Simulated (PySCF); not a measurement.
# C3H10O2SSi: NMR shifts, electronic excitations and K edges in gas and solvents

Aim: compute the NMR shifts, electronic excitations and K edges of C3H10O2SSi (`CO[SiH](OC)SC`), and see what a dielectric continuum does where one was used.

Computed with PySCF 2.14.0, with density-fitted response routines of our own, on a single molecule, in the gas phase or a continuum. Atoms count from 0, in the outputs and in this text.

## Step 1: The starting structure

17 atoms, charge 0, multiplicity 1; geometry from: GFN2-xTB. The atoms were then displaced at random by about 0.01 Å, so the start is not that level's minimum.

Bonds of the start (Å): C0–O1 1.39, O1–Si2 1.60, Si2–O3 1.67, O3–C4 1.38, Si2–S5 2.14, S5–C6 1.81, C0–H7 1.09, C0–H8 1.11, C0–H9 1.12, Si2–H10 1.43, C4–H11 1.09, C4–H12 1.07, C4–H13 1.09, C6–H14 1.08, C6–H15 1.09, C6–H16 1.08.

## Step 2: Optimising the geometry at PBE0-D3(BJ)/def2-SVP

The job: settings as JSON, then the geometry in Å.

```
{"job": {"xc": "PBE0", "basis": "def2-SVP", "d3": "d3bj", "grid": 1, "shake": 0.01, "kind": "geom"}, "charge": 0, "multiplicity": 1}
C     -0.423720     2.357040     0.443240
O     -0.436230     1.302720    -0.463560
Si     0.253340    -0.140490    -0.376350
O      1.819560     0.040260     0.162290
C      2.700740    -0.957930     0.530930
S     -0.743970    -1.485960     0.961450
C     -2.437530    -1.266200     0.374010
H      0.586650     2.649240     0.733880
H     -1.027050     2.139300     1.349790
H     -0.907270     3.227940    -0.059350
H      0.119350    -0.591670    -1.729600
H      2.231380    -1.705500     1.174510
H      3.089270    -1.424050    -0.355420
H      3.488750    -0.463460     1.105390
H     -2.719360    -0.225260     0.430540
H     -3.087930    -1.838440     1.029220
H     -2.522490    -1.605710    -0.651340
```

Command:

```sh
> OMP_NUM_THREADS=1 python probes_run.py task.json out
```

This one command runs all jobs of the session in turn.

Output:

```text
step   0  E = -957.57655865  max force = 0.027196
step   1  E = -957.58359275  max force = 0.003835
step   2  E = -957.58397023  max force = 0.001869
step   3  E = -957.58427653  max force = 0.002178
step   4  E = -957.58448024  max force = 0.002365
step   5  E = -957.58455764  max force = 0.000922
step   6  E = -957.58459613  max force = 0.000637
step   7  E = -957.58462430  max force = 0.001152
step   8  E = -957.58465289  max force = 0.001268
step   9  E = -957.58467310  max force = 0.000683
step  10  E = -957.58468555  max force = 0.000431
optimisation converged
```

Wall time 1.8 min (1 thread of Intel Xeon Platinum 8488C, shared host); peak memory 0.64 GiB.

Step by step:

```csv
step,energy from step 0 (eV),largest force component (eV/Å)
0,0.0000,1.3985
1,-0.1914,0.1972
2,-0.2017,0.0961
3,-0.2100,0.1120
4,-0.2156,0.1216
5,-0.2177,0.0474
6,-0.2187,0.0328
7,-0.2195,0.0592
8,-0.2203,0.0652
9,-0.2208,0.0351
10,-0.2211,0.0222
```

Close pairs (by a distance rule), those that changed most:

```csv
bond,before (Å),after (Å),change (Å)
Si2–H10,1.433,1.486,+0.054
O1–Si2,1.602,1.645,+0.043
C4–H12,1.074,1.105,+0.030
O3–C4,1.382,1.402,+0.020
C6–H14,1.080,1.099,+0.019
S5–C6,1.806,1.824,+0.018
C6–H16,1.083,1.099,+0.016
C0–H9,1.116,1.100,-0.016
```

The final coordinates are the input of the step that follows.

```csv
at the end point,value
point group (found at 0.08 Å tolerance),C1
"rotational constants (GHz, main isotopes)","1.871, 1.509, 0.983"
dipole moment (D),0.72
```

## Step 3: Nuclear shieldings: PBE0/pcSseg-1 in dimethylsulfoxide

The job: settings as JSON, then the geometry in Å.

```
{"job": {"kind": "nmr", "xc": "PBE0", "basis": "pcSseg-1", "solvent": "dimethylsulfoxide", "pop": true}, "charge": 0, "multiplicity": 1}
C     -0.337557     2.497551     0.540797
O     -0.326427     1.537312    -0.483697
Si     0.211053    -0.008084    -0.311542
O      1.792352     0.037684     0.159210
C      2.616389    -1.064163     0.428640
S     -0.844917    -1.072625     1.213557
C     -2.414685    -1.323782     0.318789
H      0.682844     2.844629     0.774638
H     -0.789093     2.097548     1.466300
H     -0.932215     3.360502     0.206283
H     -0.009268    -0.648086    -1.634759
H      2.110487    -1.816235     1.059546
H      2.943585    -1.560082    -0.502461
H      3.513183    -0.712883     0.960636
H     -2.866245    -0.364753     0.030224
H     -3.095241    -1.842932     1.006248
H     -2.270136    -1.948285    -0.574187
```

Level: GIAO PBE0/pcSseg-1 NMR shielding, non-relativistic, IEF-PCM dimethylsulfoxide.

Output:

```text
coarse grid: 14880 points
cycle   1  E = -957.7493680750  dE =  6.318e-01  |g| = 8.451e-01  |ddm| = 3.566e+00
cycle   2  E = -957.5834004096  dE =  1.660e-01  |g| = 1.280e+00  |ddm| = 1.580e+00
cycle   3  E = -957.8755548026  dE = -2.922e-01  |g| = 8.235e-02  |ddm| = 1.039e+00
cycle   4  E = -957.8768351423  dE = -1.280e-03  |g| = 3.077e-02  |ddm| = 1.089e-01
cycle   5  E = -957.8770512518  dE = -2.161e-04  |g| = 5.553e-03  |ddm| = 3.809e-02
cycle   6  E = -957.8770580408  dE = -6.789e-06  |g| = 1.948e-03  |ddm| = 6.714e-03
final grid: 133432 points
cycle   7  E = -957.9403858039  dE = -1.451e-05  |g| = 1.415e-02  |ddm| = 2.474e-02
cycle   8  E = -957.9403539238  dE =  3.188e-05  |g| = 1.929e-02  |ddm| = 2.041e-02
cycle   9  E = -957.9404249027  dE = -7.098e-05  |g| = 1.564e-03  |ddm| = 1.222e-02
cycle  10  E = -957.9404254043  dE = -5.016e-07  |g| = 1.181e-04  |ddm| = 1.295e-03
cycle  11  E = -957.9404254067  dE = -2.474e-09  |g| = 7.264e-05  |ddm| = 1.671e-04
cycle  12  E = -957.9404254080  dE = -1.304e-09  |g| = 1.344e-05  |ddm| = 6.370e-05
cycle  13  E = -957.9404254081  dE = -3.547e-11  |g| = 3.039e-06  |ddm| = 1.317e-05
converged SCF energy = -957.9404254081

GIAO shielding tensors (ppm)
atom      isotropic    diamagn.    paramagn.     s11        s22        s33       span
  0 C      134.335     243.177    -108.841    106.268    112.922    183.816     77.548
  1 O      298.574     399.809    -101.235    236.980    327.378    331.365     94.385
  2 Si     364.364     882.376    -518.011    332.953    377.614    382.526     49.573
  3 O      301.550     401.113     -99.563    249.821    306.895    347.933     98.113
  4 C      132.168     241.723    -109.555    104.205    108.025    184.273     80.068
  5 S      698.902    1061.766    -362.864    625.426    653.100    818.182    192.756
  6 C      174.599     250.881     -76.282    163.266    168.237    192.295     29.030
  7 H       27.648      28.617      -0.969     22.884     25.696     34.362     11.477
  8 H       27.364      29.626      -2.262     22.510     26.746     32.836     10.325
  9 H       27.574      27.384       0.190     23.294     24.953     34.474     11.180
 10 H       26.253      31.537      -5.284     23.070     23.921     31.768      8.698
 11 H       27.635      29.122      -1.487     22.378     27.387     33.139     10.761
 12 H       27.518      27.618      -0.100     23.478     24.689     34.387     10.909
 13 H       27.478      27.055       0.423     23.162     24.933     34.339     11.177
 14 H       29.327      30.398      -1.071     22.856     28.119     37.007     14.150
 15 H       29.175      28.200       0.975     23.462     26.173     37.891     14.429
 16 H       29.346      29.956      -0.611     23.644     26.953     37.440     13.796
```

Run time: 29 s. Hardware: 1 thread of Intel Xeon Platinum 8488C, shared host; peak memory 0.99 GiB.

The references, computed at this level on geometries of the same kind, shield at (ppm): 1H TMS 31.24, 13C TMS 185.5, 29Si TMS 351.8, 17O H2O 343.1, 33S CS2 495. Their shielding less the atom's gives the shift. The references are single molecules in the same continuum, so shifts against H2O, NH3, PH3, H3PO4 or CFCl3 are not on the usual liquid scales and can be off by tens of ppm. Atoms listed in one row are averaged.

```csv
atoms,environment,σ (ppm),δ (ppm)
"C0, C4",methyl carbon bonded to O,133.3,52.2
C6,methyl carbon bonded to S,174.6,10.9
H10,"hydrogen on a silicon bonded to 2 O, S",26.25,4.99
"H7, H8, H9, H11, H12, H13",hydrogen on a methyl carbon bonded to O,27.54,3.70
"H14, H15, H16",hydrogen on a methyl carbon bonded to S,29.28,1.96
"O1, O3","oxygen bonded to C, Si",300.1,43.0
Si2,"silicon bonded to 2 O, S, H",364.4,-12.6
S5,"sulfur bonded to C, Si",699,-204
```

Charges from the same density, by scheme (e):

```csv
atoms,Mulliken,IAO,Hirshfeld,ESP fit
"C0, C4",-0.03,-0.20,-0.04,0.05
"O1, O3",-0.65,-0.65,-0.24,-0.46
Si2,1.04,1.22,0.42,0.76
S5,-0.39,-0.25,-0.12,-0.30
C6,-0.42,-0.49,-0.11,-0.41
```

Mayer bond orders: C0–O1 0.87, O1–Si2 1.02, Si2–O3 0.97, O3–C4 0.88, Si2–S5 0.93, S5–C6 0.98.

## Step 4: Nuclear shieldings: PBE0/pcSseg-1 in tetrahydrofuran

Same as in step 3 but for these lines:

```diff
@@ -1,2 +1,2 @@
-{"job": {"kind": "nmr", "xc": "PBE0", "basis": "pcSseg-1", "solvent": "dimethylsulfoxide", "pop": true}, "charge": 0, "multiplicity": 1}
+{"job": {"kind": "nmr", "xc": "PBE0", "basis": "pcSseg-1", "solvent": "tetrahydrofuran", "pop": false}, "charge": 0, "multiplicity": 1}
 C     -0.337557     2.497551     0.540797
```

Method: GIAO PBE0/pcSseg-1 NMR shielding, non-relativistic, IEF-PCM tetrahydrofuran.

Output:

```text
coarse grid: 14880 points
cycle   1  E = -957.7470059384  dE =  6.341e-01  |g| = 8.471e-01  |ddm| = 3.566e+00
cycle   2  E = -957.5763202453  dE =  1.707e-01  |g| = 1.291e+00  |ddm| = 1.605e+00
cycle   3  E = -957.8741036189  dE = -2.978e-01  |g| = 8.364e-02  |ddm| = 1.059e+00
cycle   4  E = -957.8754281320  dE = -1.325e-03  |g| = 3.172e-02  |ddm| = 1.126e-01
cycle   5  E = -957.8756599865  dE = -2.319e-04  |g| = 5.712e-03  |ddm| = 3.978e-02
cycle   6  E = -957.8756672463  dE = -7.260e-06  |g| = 2.000e-03  |ddm| = 7.134e-03
final grid: 133432 points
cycle   7  E = -957.9390010907  dE = -1.425e-05  |g| = 1.417e-02  |ddm| = 2.479e-02
cycle   8  E = -957.9389684142  dE =  3.268e-05  |g| = 1.939e-02  |ddm| = 2.062e-02
cycle   9  E = -957.9390403199  dE = -7.191e-05  |g| = 1.568e-03  |ddm| = 1.241e-02
cycle  10  E = -957.9390408266  dE = -5.067e-07  |g| = 1.212e-04  |ddm| = 1.314e-03
cycle  11  E = -957.9390408292  dE = -2.643e-09  |g| = 7.332e-05  |ddm| = 1.711e-04
cycle  12  E = -957.9390408306  dE = -1.318e-09  |g| = 1.396e-05  |ddm| = 6.465e-05
cycle  13  E = -957.9390408306  dE = -4.798e-11  |g| = 2.686e-06  |ddm| = 1.329e-05
converged SCF energy = -957.9390408306

GIAO shielding tensors (ppm)
atom      isotropic    diamagn.    paramagn.     s11        s22        s33       span
  0 C      134.355     243.137    -108.782    106.347    113.020    183.698     77.351
  1 O      298.180     399.668    -101.488    236.471    327.025    331.044     94.573
  2 Si     364.580     882.342    -517.763    332.851    378.103    382.784     49.934
  3 O      301.243     400.975     -99.732    249.344    306.857    347.529     98.185
  4 C      132.216     241.689    -109.474    104.380    108.154    184.113     79.733
  5 S      697.118    1061.684    -364.567    624.501    650.842    816.011    191.511
  6 C      174.486     250.865     -76.378    163.257    168.211    191.992     28.734
  7 H       27.649      28.626      -0.976     22.884     25.711     34.352     11.468
  8 H       27.377      29.643      -2.267     22.523     26.764     32.843     10.320
  9 H       27.608      27.418       0.190     23.330     24.998     34.497     11.167
 10 H       26.267      31.561      -5.293     23.094     23.936     31.773      8.679
 11 H       27.643      29.134      -1.491     22.388     27.404     33.137     10.749
 12 H       27.558      27.666      -0.108     23.514     24.736     34.422     10.908
 13 H       27.495      27.079       0.416     23.182     24.957     34.346     11.163
 14 H       29.353      30.439      -1.087     22.893     28.155     37.010     14.117
 15 H       29.216      28.250       0.965     23.523     26.227     37.896     14.373
 16 H       29.392      30.019      -0.626     23.702     27.016     37.458     13.756
```

Wall time 26 s (1 thread of Intel Xeon Platinum 8488C, shared host); peak memory 0.99 GiB.

Key values: δ C0 52.0, C6 10.8, O1 42.1, Si2 -12.8, H10 4.98, H7 3.69 ppm (means over like atoms).

(Part 1 of 2 ends here.)
